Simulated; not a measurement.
# KTaH4: a trial structure relaxed, part 2 of 2

The task: take a trial cell of KTaH4 to zero force and stress.

DFT PBE, scalar-relativistic, plane waves, PAW. The steps go on from the part before.

## (4) Final relaxation

The end of the coarse run is made exact in the group found at a tolerance of 0.06 Å and reduced to its primitive cell.

input.yaml

```yaml
crystal:
  lattice:
    - [2.791949616, 0.0, 0.0]
    - [0.0, 3.2996839136, 0.0]
    - [0.0, 0.0, 6.3209052052]
  atoms:
    - { symbol: K, position: [0.0, 0.0, 0.0] }
    - { symbol: Ta, position: [0.0, 0.5, 0.5] }
    - { symbol: H, position: [0.5, 0.0, 0.6205537164] }
    - { symbol: H, position: [0.5, 0.5, 0.2680439467] }
    - { symbol: H, position: [0.5, 0.5, 0.7319560533] }
    - { symbol: H, position: [0.5, 0.0, 0.3794462836] }
basis:
  ecutwfc: 420
kpoints:
  mp_grid: { grid: [14, 12, 6] }
hamiltonian:
  xc: pbe
scf:
  occupations: { method: gaussian, width: 0.1 }
output:
  forces: true
  stress: true
  eigenvalues: true
  write_density: true
  write_potential: true
  elf: true
  volumetric_format: npy
relax:
  adjacent_minimum: "off"
  f_tol: 0.01
  max_steps: 80
  cell: { stress_tol: 0.05 }
```

Run with:

```sh
> dft run input.yaml --threads 1 --pin off --max-ram 2560MiB --backend cpu --events-out ev --progress --plain --runs-dir out
```

Log:

```text
Warning: RAYON_NUM_THREADS=1 ignored (pool sized by the plan → 1); use --threads N
Engine: dft, aarch64-unknown-linux-gnu
Pseudopotentials: kind: paw
Pseudopotential: K, paw, valence charge 9, recommended cutoff 420 eV (normal), K.paw
Pseudopotential: Ta, paw, valence charge 13, recommended cutoff 420 eV (normal), Ta.paw
Pseudopotential: H, paw, valence charge 1, recommended cutoff 420 eV (normal), H.paw
Functional definition: PBE
  parameter kappa = 0.804
  parameter beta = 0.06672455060314922
  exchange = pbe_x(kappa = kappa, mu = beta*pi^2/3)
  correlation = pbe_c(beta = beta)
Crystal: 6 atoms, lattice volume = 58.232 Å³
Basis set: ecut = 420 eV, 1131 PW (Γ), exchange–correlation on 40×48×90 points (8 copies of the dense FFT grid, shifted against one another)
Bands: 19, of which v1, the nominal top of the filled ones, is band 13 counted from 1 (12 counted from 0)
Symmetry: 8 space group operations
Space group: Pmmm (ITA 47), of the structure as read, at distance tolerance 3.9e-5 Å
k-points: 224 of 1008
Non-local potential: K, projectors of the file, l = 0: 3, l = 1: 2, l = 2: 2
Non-local potential: Ta, projectors of the file, l = 0: 3, l = 1: 2, l = 2: 2, l = 3: 1
Non-local potential: H, projectors of the file, l = 0: 2, l = 1: 1
PAW form: soft (Blöchl's): semilocal exchange-correlation on the pseudo side does not see the compensation charge
PAW one-centre angular grid: K, 110 points (default); XC on 64 Gauss nodes
PAW one-centre angular grid: Ta, 590 points (default); XC on 64 Gauss nodes
PAW one-centre angular grid: H, 110 points (default); XC on 64 Gauss nodes
Initial density: superposition of atomic densities (neutral atoms: chi_scale 0, normalization atom), corrected by the library's trained network
Initial wavefunctions: pseudopotential atomic-orbital guess
Functional: x = pbe(κ = 0.804, μ = 0.2195149727645171), c = pbe(β = 0.06672455060314922)
SCF iter   1: F=—  HF=-11531.405984 eV  |F-HF|=—  |Δ(HF+E_count)|=         —  Δρ=9.03e-3  dr2=5.32e-2  ethr=1.77e-3  ⟨swp⟩=5.4  Hψ=22810  notcnv=0
preconditioner: auto → Kerker (q_TF=auto, 2.385 Å⁻¹)  [metal: Δε(μ)=0.001 eV  Ē_g=11.635 eV  σ=0.100 eV  W_gap=0.01  n_scr=12 (ndim 8)  ℏωp=19.5 eV  f_vac=0.000  D(μ)=2.67/eV (n_scr^D=20)]
SCF iter   2: F=—  HF=-11531.396353 eV  |F-HF|=—  |Δ(HF+E_count)|=   9.63e-3  Δρ=4.84e-3  dr2=1.65e-2  ethr=2.05e-4  ⟨swp⟩=1.0  Hψ=6049  notcnv=0  defer=1
SCF iter   3: F=—  HF=-11531.392497 eV  |F-HF|=—  |Δ(HF+E_count)|=   3.86e-3  Δρ=1.07e-3  dr2=1.29e-3  ethr=6.34e-5  ⟨swp⟩=2.0  Hψ=4846  notcnv=0  defer=1
SCF iter   4: F=—  HF=-11531.392442 eV  |F-HF|=—  |Δ(HF+E_count)|=   5.52e-5  Δρ=4.61e-4  dr2=3.11e-4  ethr=4.95e-6  ⟨swp⟩=1.6  Hψ=4254  notcnv=0  defer=1
SCF iter   5: F=—  HF=-11531.392444 eV  |F-HF|=—  |Δ(HF+E_count)|=   1.73e-6  Δρ=1.67e-4  dr2=7.37e-5  ethr=1.20e-6  ⟨swp⟩=1.7  Hψ=5024  notcnv=0  defer=1
SCF iter   6: F=—  HF=-11531.392297 eV  |F-HF|=—  |Δ(HF+E_count)|=   1.47e-4  Δρ=5.55e-5  dr2=7.79e-6  ethr=2.83e-7  ⟨swp⟩=2.2  Hψ=5535  notcnv=0  defer=1
SCF iter   7: F=—  HF=-11531.392296 eV  |F-HF|=—  |Δ(HF+E_count)|=   1.40e-6  Δρ=1.59e-5  dr2=2.93e-7  ethr=3.00e-8  ⟨swp⟩=2.0  Hψ=4782  notcnv=0  defer=1
SCF iter   8: F=-11531.392296 eV  HF=-11531.392296 eV  |F-HF|=1.95e-9  |Δ(HF+E_count)|=   2.52e-8  Δρ=2.99e-6  dr2=6.58e-9  ethr=3.85e-10  ⟨swp⟩=12.0  Hψ=27056  notcnv=0
SCF 1 converged in 8 iterations: F = -11531.392296 eV  dr2 = 6.58e-9
relax step   1: F+E_penalty+E_count = -11531.39229565 eV  Δ(F+E_penalty+E_count) = +0.000e0 eV  max|allowed force component| = 1.069e-1 eV/Å  Δτ_max = 0.0000 Å  P = +0.691 GPa  Ω = 58.232 Å³  (8 SCF iters, dr2 threshold 1.00e-7 eV, accepted)
Crystal: 6 atoms, lattice volume = 59.555 Å³
Basis set: ecut = 420 eV, 1167 PW (Γ), exchange–correlation on 40×48×90 points (8 copies of the dense FFT grid, shifted against one another)
Initial density: handed on by an earlier stage of this run
Initial wavefunctions: those handed on with the density
iter 1 solved again at ethr=3.15e-5 eV; its pass at ethr=3.10e-3 eV (dr2=8.18e-3 eV) is discarded
SCF iter   1: F=—  HF=-11531.403234 eV  |F-HF|=—  |Δ(HF+E_count)|=         —  Δρ=3.59e-3  dr2=7.86e-3  ethr=3.15e-5  ⟨swp⟩=1.6  Hψ=23396  notcnv=0
preconditioner: auto → Kerker (q_TF=auto, 2.376 Å⁻¹)  [metal: Δε(μ)=0.005 eV  Ē_g=11.570 eV  σ=0.100 eV  W_gap=0.03  n_scr=12 (ndim 8)  ℏωp=19.2 eV  f_vac=0.000  D(μ)=2.22/eV (n_scr^D=16)]
SCF iter   2: F=—  HF=-11531.401959 eV  |F-HF|=—  |Δ(HF+E_count)|=   1.27e-3  Δρ=1.74e-3  dr2=1.42e-3  ethr=3.02e-5  ⟨swp⟩=1.1  Hψ=4309  notcnv=0
SCF iter   3: F=—  HF=-11531.401736 eV  |F-HF|=—  |Δ(HF+E_count)|=   2.24e-4  Δρ=4.14e-4  dr2=7.92e-5  ethr=5.46e-6  ⟨swp⟩=1.1  Hψ=4298  notcnv=0
SCF iter   4: F=—  HF=-11531.401591 eV  |F-HF|=—  |Δ(HF+E_count)|=   1.45e-4  Δρ=6.20e-5  dr2=3.06e-6  ethr=3.05e-7  ⟨swp⟩=1.9  Hψ=4881  notcnv=0
SCF iter   5: F=-11531.401591 eV  HF=-11531.401591 eV  |F-HF|=2.10e-8  |Δ(HF+E_count)|=   6.26e-7  Δρ=1.36e-5  dr2=1.63e-7  ethr=2.31e-9  ⟨swp⟩=9.8  Hψ=28447  notcnv=0
SCF 2 converged in 5 iterations: F = -11531.401591 eV  dr2 = 1.63e-7
relax step   2: F+E_penalty+E_count = -11531.40159143 eV  Δ(F+E_penalty+E_count) = -9.296e-3 eV  max|allowed force component| = 5.159e-2 eV/Å  Δτ_max = 0.0561 Å  P = -0.621 GPa  Ω = 59.555 Å³  energy of the carried Pulay correction = -1.176e-3 eV  (5 SCF iters, dr2 threshold 6.00e-7 eV, accepted)
Crystal: 6 atoms, lattice volume = 59.236 Å³
iter 1 solved again at ethr=1.35e-5 eV; its pass at ethr=3.10e-3 eV (dr2=3.51e-3 eV) is discarded
SCF iter   1: F=—  HF=-11531.404366 eV  |F-HF|=—  |Δ(HF+E_count)|=         —  Δρ=2.30e-3  dr2=3.35e-3  ethr=1.35e-5  ⟨swp⟩=2.4  Hψ=23187  notcnv=0
preconditioner: auto → Kerker (q_TF=auto, 2.378 Å⁻¹)  [metal: Δε(μ)=0.005 eV  Ē_g=11.637 eV  σ=0.100 eV  W_gap=0.03  n_scr=12 (ndim 8)  ℏωp=19.3 eV  f_vac=0.000  D(μ)=2.30/eV (n_scr^D=16)]
SCF iter   2: F=—  HF=-11531.403863 eV  |F-HF|=—  |Δ(HF+E_count)|=   5.03e-4  Δρ=1.19e-3  dr2=7.45e-4  ethr=1.29e-5  ⟨swp⟩=1.1  Hψ=4289  notcnv=0
SCF iter   3: F=—  HF=-11531.403715 eV  |F-HF|=—  |Δ(HF+E_count)|=   1.48e-4  Δρ=2.55e-4  dr2=5.06e-5  ethr=2.87e-6  ⟨swp⟩=1.1  Hψ=4290  notcnv=0
SCF iter   4: F=—  HF=-11531.403569 eV  |F-HF|=—  |Δ(HF+E_count)|=   1.46e-4  Δρ=5.61e-5  dr2=2.50e-6  ethr=1.95e-7  ⟨swp⟩=2.1  Hψ=5543  notcnv=0
SCF iter   5: F=-11531.403569 eV  HF=-11531.403569 eV  |F-HF|=2.48e-7  |Δ(HF+E_count)|=   3.19e-7  Δρ=1.64e-5  dr2=4.01e-7  ethr=2.31e-9  ⟨swp⟩=9.8  Hψ=28611  notcnv=0
SCF 3 converged in 5 iterations: F = -11531.403569 eV  dr2 = 4.01e-7
relax step   3: F+E_penalty+E_count = -11531.40356873 eV  Δ(F+E_penalty+E_count) = -1.977e-3 eV  max|allowed force component| = 1.179e-2 eV/Å  Δτ_max = 0.0364 Å  P = +0.286 GPa  Ω = 59.236 Å³  energy of the carried Pulay correction = -8.941e-4 eV  (5 SCF iters, dr2 threshold 6.00e-7 eV, accepted)
Crystal: 6 atoms, lattice volume = 59.420 Å³
iter 1 solved again at ethr=3.14e-7 eV; its pass at ethr=3.10e-3 eV (dr2=8.17e-5 eV) is discarded
SCF iter   1: F=—  HF=-11531.403851 eV  |F-HF|=—  |Δ(HF+E_count)|=         —  Δρ=4.19e-4  dr2=8.23e-5  ethr=3.14e-7  ⟨swp⟩=2.0  Hψ=22628  notcnv=0
preconditioner: auto → Kerker (q_TF=auto, 2.377 Å⁻¹)  [metal: Δε(μ)=0.015 eV  Ē_g=11.621 eV  σ=0.100 eV  W_gap=0.08  n_scr=12 (ndim 8)  ℏωp=19.3 eV  f_vac=0.000  D(μ)=2.29/eV (n_scr^D=16)]
SCF iter   2: F=—  HF=-11531.403697 eV  |F-HF|=—  |Δ(HF+E_count)|=   1.53e-4  Δρ=2.28e-4  dr2=2.54e-5  ethr=3.14e-7  ⟨swp⟩=1.5  Hψ=4369  notcnv=0
SCF iter   3: F=—  HF=-11531.403691 eV  |F-HF|=—  |Δ(HF+E_count)|=   6.60e-6  Δρ=3.88e-5  dr2=1.60e-6  ethr=9.78e-8  ⟨swp⟩=1.3  Hψ=4496  notcnv=0
SCF iter   4: F=-11531.403690 eV  HF=-11531.403690 eV  |F-HF|=6.97e-8  |Δ(HF+E_count)|=   3.57e-7  Δρ=1.41e-5  dr2=2.49e-7  ethr=2.31e-9  ⟨swp⟩=9.0  Hψ=26025  notcnv=0
SCF 4 converged in 4 iterations: F = -11531.403690 eV  dr2 = 2.49e-7
relax step   4: F+E_penalty+E_count = -11531.40369034 eV  Δ(F+E_penalty+E_count) = -1.216e-4 eV  max|allowed force component| = 9.710e-4 eV/Å  Δτ_max = 0.0038 Å  P = +0.024 GPa  Ω = 59.420 Å³  energy of the carried Pulay correction = -1.057e-3 eV  (4 SCF iters, dr2 threshold 6.00e-7 eV, accepted)
Crystal: 6 atoms, lattice volume = 59.429 Å³
Basis set: ecut = 420 eV, 1175 PW (Γ), exchange–correlation on 40×48×90 points (8 copies of the dense FFT grid, shifted against one another)
iter 1 solved again at ethr=4.99e-9 eV; its pass at ethr=3.10e-3 eV (dr2=1.30e-6 eV) is discarded
SCF iter   1: F=—  HF=-11531.403825 eV  |F-HF|=—  |Δ(HF+E_count)|=         —  Δρ=4.62e-5  dr2=1.56e-6  ethr=4.99e-9  ⟨swp⟩=2.0  Hψ=22630  notcnv=0
preconditioner: auto → Kerker (q_TF=auto, 2.377 Å⁻¹)  [metal: Δε(μ)=0.015 eV  Ē_g=11.620 eV  σ=0.100 eV  W_gap=0.08  n_scr=12 (ndim 8)  ℏωp=19.3 eV  f_vac=0.000  D(μ)=2.29/eV (n_scr^D=16)]
SCF iter   2: F=—  HF=-11531.403686 eV  |F-HF|=—  |Δ(HF+E_count)|=   1.40e-4  Δρ=2.68e-5  dr2=5.79e-7  ethr=4.99e-9  ⟨swp⟩=2.2  Hψ=6021  notcnv=0
SCF iter   3: F=—  HF=-11531.403685 eV  |F-HF|=—  |Δ(HF+E_count)|=   1.58e-7  Δρ=6.14e-6  dr2=3.99e-8  ethr=2.23e-9  ⟨swp⟩=2.5  Hψ=5614  notcnv=0
SCF iter   4: F=-11531.403685 eV  HF=-11531.403685 eV  |F-HF|=2.45e-9  |Δ(HF+E_count)|=   1.03e-8  Δρ=2.31e-6  dr2=8.89e-9  ethr=3.43e-11  ⟨swp⟩=6.9  Hψ=19487  notcnv=0
SCF 5 converged in 4 iterations: F = -11531.403685 eV  dr2 = 8.89e-9
relax step   5: F+E_penalty+E_count = -11531.40368538 eV  Δ(F+E_penalty+E_count) = +4.962e-6 eV  max|allowed force component| = 2.124e-4 eV/Å  Δτ_max = 0.0004 Å  P = +0.003 GPa  Ω = 59.429 Å³  energy of the carried Pulay correction = -1.064e-3 eV  (4 SCF iters, dr2 threshold 8.91e-9 eV, accepted)
Initial wavefunctions: pseudopotential atomic-orbital guess (no wavefunctions were taken with the density)
iter 1 solved again at ethr=1.13e-6 eV; its pass at ethr=3.10e-3 eV (dr2=2.95e-4 eV) is discarded
SCF iter   1: F=—  HF=-11531.404621 eV  |F-HF|=—  |Δ(HF+E_count)|=         —  Δρ=2.16e-4  dr2=8.44e-7  ethr=1.13e-6  ⟨swp⟩=2.3  Hψ=31982  notcnv=0
eigensolver tolerance schedule: the retry pair's looser diagonalisation over-reported the residual by 348.15 of it (diagonalisation noise at 0.15 of the residual, at the tolerance the schedule requests for it); recorded, not acted on — ethr = c·dr2/N_el stays at c = 1.0e-1
SCF iter   2: F=—  HF=-11531.404674 eV  |F-HF|=—  |Δ(HF+E_count)|=   5.23e-5  Δρ=1.10e-4  dr2=2.07e-7  ethr=3.25e-9  ⟨swp⟩=2.0  Hψ=6294  notcnv=0
SCF iter   3: F=—  HF=-11531.404738 eV  |F-HF|=—  |Δ(HF+E_count)|=   6.41e-5  Δρ=3.97e-6  dr2=3.61e-9  ethr=7.95e-10  ⟨swp⟩=2.0  Hψ=6010  notcnv=0
SCF iter   4: F=—  HF=-11531.404738 eV  |F-HF|=—  |Δ(HF+E_count)|=   4.37e-8  Δρ=1.23e-6  dr2=8.99e-10  ethr=1.39e-11  ⟨swp⟩=2.4  Hψ=6108  notcnv=0
SCF iter   5: F=—  HF=-11531.404738 eV  |F-HF|=—  |Δ(HF+E_count)|=  9.42e-10  Δρ=4.51e-7  dr2=2.84e-10  ethr=3.46e-12  ⟨swp⟩=2.2  Hψ=4913  notcnv=0
SCF iter   6: F=-11531.404738 eV  HF=-11531.404738 eV  |F-HF|=1.09e-11  |Δ(HF+E_count)|=  1.58e-10  Δρ=1.01e-7  dr2=2.07e-11  ethr=1.00e-12  ⟨swp⟩=4.1  Hψ=18435  notcnv=0
SCF 6 converged in 6 iterations: F = -11531.404738 eV  dr2 = 2.07e-11
relax step   6: F+E_penalty+E_count = -11531.40473762 eV  Δ(F+E_penalty+E_count) = -1.052e-3 eV  max|allowed force component| = 2.857e-4 eV/Å  Δτ_max = 0.0000 Å  P = +0.016 GPa  Ω = 59.429 Å³  stress off target by 2.38e-2 GPa  SCF on the basis re-selected at this cell (its energy is not comparable with the rows above)  (6 SCF iters)
basis re-selected at this cell: Δ(F+E_penalty+E_count) = -1.052e-3 eV, ΔP = +0.013 GPa vs the last step (what re-selecting the basis moved, of the pressure what is left beyond the Pulay correction that the steps carried, after the strain that the cell walked since its last selection, with what the two solves' SCF thresholds leave and, on support functions, any second-order correction that the steps lacked; it is no measure of the basis error at this ecutwfc). This SCF's stress stands 2.38e-2 GPa from its target on what of the cell is left free (relax.cell.stress_tol is 5.00e-2 GPa) and its largest allowed force component is 2.86e-4 eV/Å (relax.f_tol is 1.00e-2 eV/Å): within both
SCF converged after 6 iterations
Free energy (F): -11531.404738 eV
Harris-Foulkes:  -11531.404738 eV  (|F-HF|=1.09e-11)
Internal energy: -11531.393268 eV  (E = F + TS)
E sigma→0 (E₀):  -11531.399003 eV
Entropy (-TS):   -0.011469 eV (-1.912 meV/atom)
Fermi energy:    10.490237 eV
--- Per-component energies (eV) ---
  E_band       = -280.200683
  E_kinetic    = 674.553526
  E_local      = -1450.132259  (includes V_loc(G=0)·N_el)
  E_nonlocal   = 32.780735
  E_hartree    = 511.449683
  E_xc         = -389.883335
  E_vxc        = -416.076991  (∫ρ·V_xc dr)
  E_paw        = -9180.311275  (= ΣΔE_a)
  E_vpaw       = -144.220827  (= ΣTr[D̂ρ^β])
  E_aug_tail   = -0.004198  (compensation charges beyond the density's cutoff)
  E_ewald      = -1729.846144
  E_smearing   = -0.011469  (= −TS)
  E_closure    = -0.000000  (closes the sum)
  Σ components = -11531.404738   (vs F -11531.404738, Δ=0.00e0)
--- Forces (eV/Å), atoms counted from 1 ---
  atom   1  K      0.00000000     0.00000000     0.00000000
  atom   2  Ta     0.00000000    -0.00000000     0.00000000
  atom   3  H     -0.00000000     0.00000000    -0.00028574
  atom   4  H     -0.00000000     0.00000000    -0.00019193
  atom   5  H      0.00000000    -0.00000000     0.00019193
  atom   6  H      0.00000000    -0.00000000     0.00028574
  max |Σ_I F_I| component: 1.08e-19 eV/Å
--- Stress (GPa, compression-positive) ---
        0.014068       0.000000      -0.000000
        0.000000       0.010171      -0.000000
       -0.000000      -0.000000       0.023761
  P = ⅓ Tr σ = 0.0160 GPa (0.160 kbar)
--- Band table (eV; the first three rows and the last of 224) ---
  k-point 0: bands = ["-57.9953", "-24.5711", "-24.5320", "-23.9536", "-21.9475", "-5.3691", "-5.0422", "-4.3088", "-0.7491", "4.4278", "4.9013", "7.6114", "10.9285", "11.7246", "12.3705", "12.8489", "13.4751", "13.8729", "16.3996"]
  k-point 1: bands = ["-57.9952", "-24.5713", "-24.5320", "-23.9536", "-21.9470", "-5.3844", "-5.0424", "-4.3088", "-0.6799", "4.1334", "5.0901", "7.7224", "10.9648", "11.1797", "12.8568", "12.8580", "13.6880", "13.8731", "16.2560"]
  k-point 2: bands = ["-57.9953", "-24.5717", "-24.5320", "-23.9536", "-21.9461", "-5.4145", "-5.0428", "-4.3089", "-0.5342", "3.7361", "5.2780", "7.9472", "10.5946", "11.0413", "12.8764", "13.2463", "13.8736", "14.2522", "15.6664"]
  k-point 223: bands = ["-57.9260", "-24.8914", "-24.5985", "-24.4246", "-21.4472", "-6.4981", "-5.3851", "-4.8145", "1.7061", "4.0978", "6.7440", "9.6456", "9.8023", "10.0014", "11.2844", "12.9987", "13.3243", "14.4764", "15.4796"]
--- Relaxed structure (5 steps of the walk, 5 accepted, 1 SCFs on fresh bases) ---
  F+E_penalty+E_count = -11531.40473762 eV   max|allowed force component| = 2.857e-4 eV/Å   (the final SCF, on the basis selected at the relaxed cell)
  cell:  # Å, volume = 59.4287 Å³
    - [2.8118419199856364, -1.2138631221551501e-33, -9.423661084787665e-19]
    - [-1.3731286954144693e-33, 3.347185441607899, -1.3116453209929258e-33]
    - [-2.133493672719451e-18, -2.5125999804614768e-33, 6.314303123874696]
  atoms:
    - { symbol: K, position: [-7.814315497039273e-36, 2.5317111391828937e-36, 1.8296150310345919e-19] }
    - { symbol: Ta, position: [-9.62964972193618e-35, 0.5, 0.4999999999999999] }
    - { symbol: H, position: [0.5, -5.85143518266306e-35, 0.6065167370978057] }
    - { symbol: H, position: [0.5, 0.5, 0.2690244051166091] }
    - { symbol: H, position: [0.5, 0.5, 0.7309755948833909] }
    - { symbol: H, position: [0.5, 5.639588434431232e-35, 0.39348326290219404] }
```

It took 65 s on 1 thread of Arm Neoverse V2, shared host; peak memory 0.49 GiB.

Step by step:

| step | E - E(step 1) (eV/cell) | largest force component (eV/Å) | pressure (GPa) | volume (Å³) |
| --- | --- | --- | --- | --- |
| 1 | 0.0000 | 0.1069 | 0.69 | 58.23 |
| 2 | -0.0093 | 0.0516 | -0.62 | 59.56 |
| 3 | -0.0113 | 0.0118 | 0.29 | 59.24 |
| 4 | -0.0114 | 0.0010 | 0.02 | 59.42 |
| 5 | -0.0114 | 0.0002 | 0.00 | 59.43 |
| 6 | -0.0124 | 0.0003 | 0.02 | 59.43 |

Step 1 is the start. Step 6 repeats the geometry before it on a plane-wave basis chosen anew for that cell, so its energy need not be comparable with the rows above.

|  | before | after | change |
| --- | --- | --- | --- |
| a (Å) | 2.792 | 2.812 | +0.7 % |
| b (Å) | 3.300 | 3.347 | +1.4 % |
| c (Å) | 6.321 | 6.314 | -0.1 % |
| volume (Å³/atom) | 9.71 | 9.90 | +2.1 % |
| shortest distance (Å) | 1.524 | 1.345 | -11.7 % |
| space group (0.01 Å) | Pmmm | Pmmm | same |

Forces and stress were held to the start's 8 operations: a distortion of lower symmetry was not tested.

Density in a lattice plane of the grid's cell (edges 2.81 and 6.31 Å, at 0.000 of the third edge), which holds K and H.

Values in e/Å³, 12 rows by 6 columns:
```
2.97 1.73 0.30 0.07 0.30 1.73
0.37 0.22 0.08 0.05 0.08 0.22
0.08 0.08 0.09 0.11 0.09 0.08
0.12 0.14 0.29 0.56 0.29 0.14
0.17 0.20 0.45 1.20 0.45 0.20
0.19 0.20 0.31 0.45 0.31 0.20
0.17 0.20 0.45 1.20 0.45 0.20
0.12 0.14 0.29 0.56 0.29 0.14
0.08 0.08 0.09 0.11 0.09 0.08
0.37 0.22 0.08 0.05 0.08 0.22
2.97 1.73 0.30 0.07 0.30 1.73
4.12 3.34 0.61 0.12 0.61 3.34
```
Columns run along the first of these edges and rows up along the second, over one cell in 6 and 12 even steps from the bottom left corner. Atoms in the plane (fractional): K at (1.00, 0.00), H at (0.50, 0.61), H at (0.50, 0.39).

ELF in the same plane.

Ten even steps from ' ' (0.02) to '@' (0.99):
```
##%%%%##::  ::##%%%%
%%%%%%++      ++%%%%
**++--..      ..--++
..                  
      ..::--::..    
::::--++##%%##++--::
======##@@@@@@##====
======##@@@@@@##====
------++%%%%%%++----
----::==++**++==::--
------++%%%%%%++----
======##@@@@@@##====
======##@@@@@@##====
::::--++##%%##++--::
      ..::--::..    
..                  
**++--..      ..--++
%%%%%%++      ++%%%%
##%%%%##::  ::##%%%%
++##%%%%--  --%%%%##
```
Columns run along the first of these edges and rows up along the second, over one cell in 10 and 20 even steps from the bottom left corner. Atoms in the plane (fractional): K at (1.00, 0.00), H at (0.50, 0.61), H at (0.50, 0.39).

Both are smooth fields of the valence electrons: close to the nuclei they are not physical.

Outside the cores ELF peaks at 1.00 at H.

## (5) Summary of results

This closing draws on all 2 parts. Changes of volume or cell count from the first structure of part 1.

| quantity | value |
| --- | --- |
| symmetry at the end (tolerance 0.05 Å) | space group Pmmm (No. 47) |
| conventional cell | a = 2.812 Å, b = 3.347 Å, c = 6.314 Å, α = 90.00°, β = 90.00°, γ = 90.00° |
| volume | 9.90 Å³/atom |
| energy over the elements (uncorrected; H, N, O, F and Cl as molecules) | +0.35 eV/atom |
| gap on the mesh | none (metal) |

**Reading.** The space group Pmmm (No. 47) is kept, and the volume per atom shrinks by 22.9 % from the first guess. With a positive formation energy it can't be a ground state. No finished test with a distortion of lower symmetry is shown, so the end may be a saddle point. Spin-orbit coupling is left out for Ta.
